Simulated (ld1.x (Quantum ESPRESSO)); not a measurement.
# A PAW potential for La, from input to tests

Task: generate the file, and judge it by its errors in other configurations, its logarithmic derivatives, its ghosts and its cutoff.

The numbers are computed with ld1.x (Quantum ESPRESSO) 7.5 (PBE, scalar-relativistic, spin-unpolarised reference atom).

**1. Settings**

The settings as typed:

* element: lanthanum (La, Z = 57)
* type: PAW
* frozen core: [Kr]
* valence charge: 21
* reference configuration: 4d10 4f0 5s2 5p6 5d1 6s2 6p0
* partial waves: 5s (bound): rcut 2.05, rcutus 2.25 bohr; 6s (bound): rcut 2.05, rcutus 2.25 bohr; 5p (bound): rcut 2.35, rcutus 3.05 bohr; 6p (bound, empty): rcut 2.35, rcutus 3.05 bohr; 4d (bound): rcut 1.10, rcutus 1.45 bohr; 5d (bound): rcut 1.10, rcutus 1.45 bohr; 4f (bound, empty): rcut 1.70, rcutus 2.05 bohr; 4f channel at 0.6 Ry: rcut 1.70, rcutus 2.05 bohr
* local potential: all-electron potential smoothed inside 2.45 bohr (lloc = -2)
* core correction: Bessel-smoothed model core inside 1.54 bohr
* augmentation charge: BG, radius 1.10 bohr

The nodes and maxima of the atom's own shells, from an earlier all-electron run, set the scale for the radii.

All-electron outer shells of the reference configuration (PBE, scalar-relativistic, ld1.x):

```csv
shell,level (eV),outermost node (bohr),outermost maximum (bohr)
4s,-266.46,0.34,0.61
4p,-200.00,0.34,0.63
4d,-103.85,0.32,0.68
5s,-38.92,0.77,1.41
5p,-22.40,0.83,1.58
4f,-4.35,–,0.75
6s,-3.68,1.86,3.84
5d,-3.09,0.95,2.21
6p,-1.35,2.21,4.93
```

**2. The generation run**

La.in reads:

```
 &input
   title='La', zed=57., rel=1, dft='PBE', iswitch=3,
   config='[Xe] 4f0 5d1 6s2 6p0',
   nld=4, rlderiv=3.30, eminld=-10.0, emaxld=5.0, deld=0.04
 /
 &inputp
   pseudotype=3, lpaw=.true., tm=.true., lloc=-2, rcloc=2.45,
   nlcc=.true., new_core_ps=.true., rcore=1.54,
   which_augfun='BG', rmatch_augfun=1.10,
   file_pseudopw='La.UPF', file_wfcaegen='ae.wfc', file_wfcncgen='nc.wfc', file_beta='beta', file_chi='chi', file_wfcusgen='us.wfc'
 /
8
5S  1  0   2.00   0.00  2.05  2.25  0.0
6S  2  0   2.00   0.00  2.05  2.25  0.0
5P  2  1   6.00   0.00  2.35  3.05  0.0
6P  3  1   0.00   0.00  2.35  3.05  0.0
4D  3  2  10.00   0.00  1.10  1.45  0.0
5D  4  2   1.00   0.00  1.10  1.45  0.0
4F  4  3   0.00   0.00  1.70  2.05  0.0
4F  4  3   0.00   0.60  1.70  2.05  0.0
 &test
   configts(1)='4d10 4f0 5s2 5p6 5d1 6s2 6p0'
 /
```

Launch:

```bash
ld1.x < La.in > La.out
```

What the program wrote to La.out (without the banner and most projector matrices):

```text
     Program LD1 v.7.5
     --------------------------- All-electron run ----------------------------

     La
     scalar relativistic calculation

     atomic number is 57.00
     dft =PBE   lsd =0 sic =0 latt =0  beta=0.20 tr2=1.0E-14
     Exchange-correlation= PBE
                           (   1   4   3   4   0   0   0)
     mesh =1253 r(mesh) = 100.17801 a.u. xmin = -7.00 dx = 0.01250
     1 Ry =  13.60569312 eV, c = 137.03599908

     n l     nl                  e(Ry)          e(Ha)          e(eV)
     1 0     1S 1( 2.00)     -2848.2624     -1424.1312    -38752.5841
     2 0     2S 1( 2.00)      -453.4136      -226.7068     -6169.0067
     2 1     2P 1( 6.00)      -406.3601      -203.1801     -5528.8112
     3 0     3S 1( 2.00)       -96.9800       -48.4900     -1319.4804
     3 1     3P 1( 6.00)       -81.9569       -40.9784     -1115.0800
     4 0     4S 1( 2.00)       -19.5843        -9.7922      -266.4581
     4 1     4P 1( 6.00)       -14.6996        -7.3498      -199.9978
     3 2     3D 1(10.00)       -60.3798       -30.1899      -821.5086
     5 0     5S 1( 2.00)        -2.8608        -1.4304       -38.9238
     5 1     5P 1( 6.00)        -1.6464        -0.8232       -22.4001
     4 2     4D 1(10.00)        -7.6327        -3.8164      -103.8486
     4 3     4F 1( 0.00)        -0.3194        -0.1597        -4.3451
     5 2     5D 1( 1.00)        -0.2271        -0.1136        -3.0902
     6 0     6S 1( 2.00)        -0.2704        -0.1352        -3.6794
     6 1     6P 1( 0.00)        -0.0994        -0.0497        -1.3518

     final scf error:  7.1E-15 reached in  24 iterations

     Etot =  -16986.577802 Ry,   -8493.288901 Ha, -231114.164786 eV

     Ekin =   17968.644727 Ry,    8984.322364 Ha,  244475.865997 eV
     Encl =  -41108.807198 Ry,  -20554.403599 Ha, -559313.815392 eV
     Eh   =    6559.768131 Ry,    3279.884065 Ha,   89250.192146 eV
     Exc  =    -406.183462 Ry,    -203.091731 Ha,   -5526.407536 eV

     normalization and overlap integrals

     s(1S/1S) =  1.000000  <r> =   0.0251  <r2> =    0.0009  r(max) =   0.0161
     s(2S/2S) =  1.000000  <r> =   0.1074  <r2> =    0.0136  r(max) =   0.0914
     s(2P/2P) =  1.000000  <r> =   0.0942  <r2> =    0.0108  r(max) =   0.0729
     s(3S/3S) =  1.000000  <r> =   0.2852  <r2> =    0.0929  r(max) =   0.2610
     s(3P/3P) =  1.000000  <r> =   0.2832  <r2> =    0.0930  r(max) =   0.2546
     s(4S/4S) =  1.000000  <r> =   0.6542  <r2> =    0.4827  r(max) =   0.6108
     s(4P/4P) =  1.000000  <r> =   0.6931  <r2> =    0.5459  r(max) =   0.6341
     s(3D/3D) =  1.000000  <r> =   0.2600  <r2> =    0.0797  r(max) =   0.2111
     s(5S/5S) =  1.000000  <r> =   1.5570  <r2> =    2.7222  r(max) =   1.4112
     s(5P/5P) =  1.000000  <r> =   1.8039  <r2> =    3.6867  r(max) =   1.5792
     s(4D/4D) =  1.000000  <r> =   0.7675  <r2> =    0.6831  r(max) =   0.6750
     s(4F/4F) =  1.000000  <r> =   1.1808  <r2> =    1.8762  r(max) =   0.7460
     s(5D/5D) =  1.000000  <r> =   3.0007  <r2> =   10.8668  r(max) =   2.2132
     s(6S/6S) =  1.000000  <r> =   4.4227  <r2> =   22.1303  r(max) =   3.8361
     s(6P/6P) =  1.000000  <r> =   5.9851  <r2> =   41.0268  r(max) =   4.9256

     ------------------------ End of All-electron run ------------------------

     --------------------- Generating PAW atomic setup --------------------

      Generating local potential from pseudized AE potential:
      Matching radius rcloc =   2.4500
      Enforcing V''(0)=0 (lloc=-2)

      Local pseudo, rcloc= 2.477 Estimated cut-off energy=     5.25 Ry

      Computing core charge for nlcc:

       r > 1.54 : true rho core
      Core charge pseudized with two Bessel functions
      Integrated core pseudo-charge :   2.07
      Wfc-us  5S rcutus= 2.241  Estimated cut-off energy=    10.71 Ry
      Wfc-us  6S rcutus= 2.241  Estimated cut-off energy=    20.74 Ry
      Wfc-us  5P rcutus= 3.025  Estimated cut-off energy=     9.47 Ry
      Wfc-us  6P rcutus= 3.025  Estimated cut-off energy=    17.65 Ry
      Wfc-us  4D rcutus= 1.465  Estimated cut-off energy=    58.12 Ry
      Wfc-us  5D rcutus= 1.465  Estimated cut-off energy=    47.61 Ry
      Wfc-us  4F rcutus= 2.028  Estimated cut-off energy=    38.84 Ry
      Wfc-us  4F rcutus= 2.028  Estimated cut-off energy=    65.06 Ry

     Required augmentation: BG   radius:    1.100000
     Message from routine us2paw:
     WARNING: using Bloechl style augmentation functions is not a good idea, as analytical overlap are not implemented in pwscf: use BESSEL or GAUSS instead.
     Message from routine us2paw:
     WARNING: using Bloechl style augmentation functions is not a good idea, as analytical overlap are not implemented in pwscf: use BESSEL or GAUSS instead.
     Message from routine us2paw:
     WARNING: using Bloechl style augmentation functions is not a good idea, as analytical overlap are not implemented in pwscf: use BESSEL or GAUSS instead.
     Message from routine us2paw:
     WARNING: using Bloechl style augmentation functions is not a good idea, as analytical overlap are not implemented in pwscf: use BESSEL or GAUSS instead.
     [... 1 repeated line left out ...]
     WARNING: using Bloechl style augmentation functions is not a good idea, as analytical overlap are not implemented in pwscf: use BESSEL or GAUSS instead.
     [... 1 repeated line left out ...]
     WARNING: using Bloechl style augmentation functions is not a good idea, as analytical overlap are not implemented in pwscf: use BESSEL or GAUSS instead.
     [... 1 repeated line left out ...]
     WARNING: using Bloechl style augmentation functions is not a good idea, as analytical overlap are not implemented in pwscf: use BESSEL or GAUSS instead.
     [... 1 repeated line left out ...]
     WARNING: using Bloechl style augmentation functions is not a good idea, as analytical overlap are not implemented in pwscf: use BESSEL or GAUSS instead.
     [... 1 repeated line left out ...]
     WARNING: using Bloechl style augmentation functions is not a good idea, as analytical overlap are not implemented in pwscf: use BESSEL or GAUSS instead.
     [... 1 repeated line left out ...]
     WARNING: using Bloechl style augmentation functions is not a good idea, as analytical overlap are not implemented in pwscf: use BESSEL or GAUSS instead.
     [... 1 repeated line left out ...]
     WARNING: using Bloechl style augmentation functions is not a good idea, as analytical overlap are not implemented in pwscf: use BESSEL or GAUSS instead.
     [... 1 repeated line left out ...]
     WARNING: using Bloechl style augmentation functions is not a good idea, as analytical overlap are not implemented in pwscf: use BESSEL or GAUSS instead.
     [... 1 repeated line left out ...]
     WARNING: using Bloechl style augmentation functions is not a good idea, as analytical overlap are not implemented in pwscf: use BESSEL or GAUSS instead.
     [... 1 repeated line left out ...]
     WARNING: using Bloechl style augmentation functions is not a good idea, as analytical overlap are not implemented in pwscf: use BESSEL or GAUSS instead.
     [... 1 repeated line left out ...]
     WARNING: using Bloechl style augmentation functions is not a good idea, as analytical overlap are not implemented in pwscf: use BESSEL or GAUSS instead.
     [... 1 repeated line left out ...]
     WARNING: using Bloechl style augmentation functions is not a good idea, as analytical overlap are not implemented in pwscf: use BESSEL or GAUSS instead.
     [... 1 repeated line left out ...]
     WARNING: using Bloechl style augmentation functions is not a good idea, as analytical overlap are not implemented in pwscf: use BESSEL or GAUSS instead.
     [... 1 repeated line left out ...]
     WARNING: using Bloechl style augmentation functions is not a good idea, as analytical overlap are not implemented in pwscf: use BESSEL or GAUSS instead.
     [... 1 repeated line left out ...]
     WARNING: using Bloechl style augmentation functions is not a good idea, as analytical overlap are not implemented in pwscf: use BESSEL or GAUSS instead.
     [... 1 repeated line left out ...]
     WARNING: using Bloechl style augmentation functions is not a good idea, as analytical overlap are not implemented in pwscf: use BESSEL or GAUSS instead.
     [... 1 repeated line left out ...]
     WARNING: using Bloechl style augmentation functions is not a good idea, as analytical overlap are not implemented in pwscf: use BESSEL or GAUSS instead.
     [... 1 repeated line left out ...]
     WARNING: using Bloechl style augmentation functions is not a good idea, as analytical overlap are not implemented in pwscf: use BESSEL or GAUSS instead.
     [... 1 repeated line left out ...]
     WARNING: using Bloechl style augmentation functions is not a good idea, as analytical overlap are not implemented in pwscf: use BESSEL or GAUSS instead.
     [... 1 repeated line left out ...]
     WARNING: using Bloechl style augmentation functions is not a good idea, as analytical overlap are not implemented in pwscf: use BESSEL or GAUSS instead.
     [... 1 repeated line left out ...]
     WARNING: using Bloechl style augmentation functions is not a good idea, as analytical overlap are not implemented in pwscf: use BESSEL or GAUSS instead.
     [... 1 repeated line left out ...]
     WARNING: using Bloechl style augmentation functions is not a good idea, as analytical overlap are not implemented in pwscf: use BESSEL or GAUSS instead.
     [... 1 repeated line left out ...]
     WARNING: using Bloechl style augmentation functions is not a good idea, as analytical overlap are not implemented in pwscf: use BESSEL or GAUSS instead.
     [... 1 repeated line left out ...]
     WARNING: using Bloechl style augmentation functions is not a good idea, as analytical overlap are not implemented in pwscf: use BESSEL or GAUSS instead.
     Gaussians generated with zeta:    26.733600

     Estimated PAW energy = -735.030303 Ryd

     The PAW screened D coefficients
     1.77373     0.62329     0.00000     0.00000     0.00000     0.00000
     0.00000     0.00000
     0.62329     0.19423     0.00000     0.00000     0.00000     0.00000
     0.00000     0.00000
     0.00000     0.00000    -0.67155     0.17220     0.00000     0.00000
     0.00000     0.00000
     0.00000     0.00000     0.17220    -0.06821     0.00000     0.00000
     0.00000     0.00000
     0.00000     0.00000     0.00000     0.00000   -10.66368    -0.34389
     0.00000     0.00000
     0.00000     0.00000     0.00000     0.00000    -0.34389    -0.14223
     0.00000     0.00000
     0.00000     0.00000     0.00000     0.00000     0.00000     0.00000
    -1.63400    -1.61585
     0.00000     0.00000     0.00000     0.00000     0.00000     0.00000
    -1.61585    -3.71361

     The PAW descreened D coefficients (US)
   -24.83560    -8.65527     0.00000     0.00000     0.00000     0.00000
     0.00000     0.00000
    -8.65527    -3.18431     0.00000     0.00000     0.00000     0.00000
     0.00000     0.00000
     0.00000     0.00000     6.96894    -7.43790     0.00000     0.00000
     0.00000     0.00000
     0.00000     0.00000    -7.43790    -7.64078     0.00000     0.00000
     0.00000     0.00000
     0.00000     0.00000     0.00000     0.00000     8.98860     4.46233
     0.00000     0.00000
     0.00000     0.00000     0.00000     0.00000     4.46233     0.60415
     0.00000     0.00000
     0.00000     0.00000     0.00000     0.00000     0.00000     0.00000
    19.21415     5.46638
     0.00000     0.00000     0.00000     0.00000     0.00000     0.00000
     5.46638    -5.50730

     ------------------- End of pseudopotential generation -------------------

     [... the all-electron block is printed once more ...]


     Computing logarithmic derivative in   3.28123
     Computing logarithmic derivative in   3.28123
     Computing the partial wave expansion
     R is outside the sphere for l=    0 j= 0.00
     R is outside the sphere for l=    0 j= 0.00
     R is outside the sphere for l=    1 j= 0.00
     R is outside the sphere for l=    1 j= 0.00
     R is outside the sphere for l=    2 j= 0.00
     R is outside the sphere for l=    2 j= 0.00
     R is outside the sphere for l=    3 j= 0.00
     R is outside the sphere for l=    3 j= 0.00

     ---------------------- Testing the pseudopotential ----------------------

     La
     scalar relativistic calculation

     atomic number is 57.00   valence charge is 21.00
     dft = SLA  PW   PBX  PBC   lsd =0 sic =0 latt =0  beta=0.20 tr2=1.0E-14
     mesh =1253 r(mesh) = 100.17801 xmin = -7.00 dx = 0.01250

     n l     nl             e AE (Ry)        e PS (Ry)    De AE-PS (Ry)
     3 2     4D   1(10.00)       -7.63273       -7.63268       -0.00005
     4 3     4F   1( 0.00)       -0.31936       -0.31933       -0.00003
     1 0     5S   1( 2.00)       -2.86085       -2.86081       -0.00004
     2 1     5P   1( 6.00)       -1.64638       -1.64636       -0.00002
     4 2     5D   1( 1.00)       -0.22713       -0.22712       -0.00001
     2 0     6S   1( 2.00)       -0.27043       -0.27042       -0.00001
     3 1     6P   1( 0.00)       -0.09935       -0.09935       -0.00001

     eps = 9.9E-15  iter =  8

     Etot =  -16986.577802 Ry,   -8493.288901 Ha, -231114.164786 eV
     Etotps =  -735.030285 Ry,    -367.515142 Ha,  -10000.596491 eV

     Ekin =     585.459269 Ry,     292.729634 Ha,    7965.579145 eV
     Encl =   -1202.925304 Ry,    -601.462652 Ha,  -16366.632530 eV
     Ehrt =     288.619348 Ry,     144.309674 Ha,    3926.866283 eV
     Ecxc =    -406.183598 Ry,    -203.091799 Ha,   -5526.409389 eV
     (Ecc =      -2.421468 Ry,      -1.210734 Ha,     -32.945747 eV)

     ---------------------- End of pseudopotential test ----------------------
```

Wall time 2 s (1 thread of Neoverse-V1, shared host). This counts the later configuration tests of the new file too.

Partial waves on a coarse radial grid (AE all-electron, PS pseudo):

```
r (bohr)   4f AE   4f PS
   0.152  0.1102  0.0005
   0.305  0.4512  0.0069
   0.458  0.7401  0.0316
   0.610  0.8861  0.0861
   0.762  0.9181  0.1741
   0.915  0.8847  0.2871
   1.068  0.8209  0.4036
   1.220  0.7474  0.4979
   1.372  0.6732  0.5515
   1.525  0.6016  0.5581
   1.678  0.5348  0.5260
   1.830  0.4742  0.4739
   1.982  0.4195  0.4196
   2.135  0.3705  0.3705
   2.288  0.3271  0.3271
   2.440  0.2892  0.2892
   2.592  0.2560  0.2560
   2.745  0.2267  0.2267
   2.898  0.2012  0.2012
   3.050  0.1790  0.1790
   3.202  0.1595  0.1595
   3.355  0.1424  0.1424
   3.508  0.1274  0.1274
   3.660  0.1142  0.1142
   3.812  0.1026  0.1026
   3.965  0.0922  0.0922
```

(Part 1 of 2 ends here.)
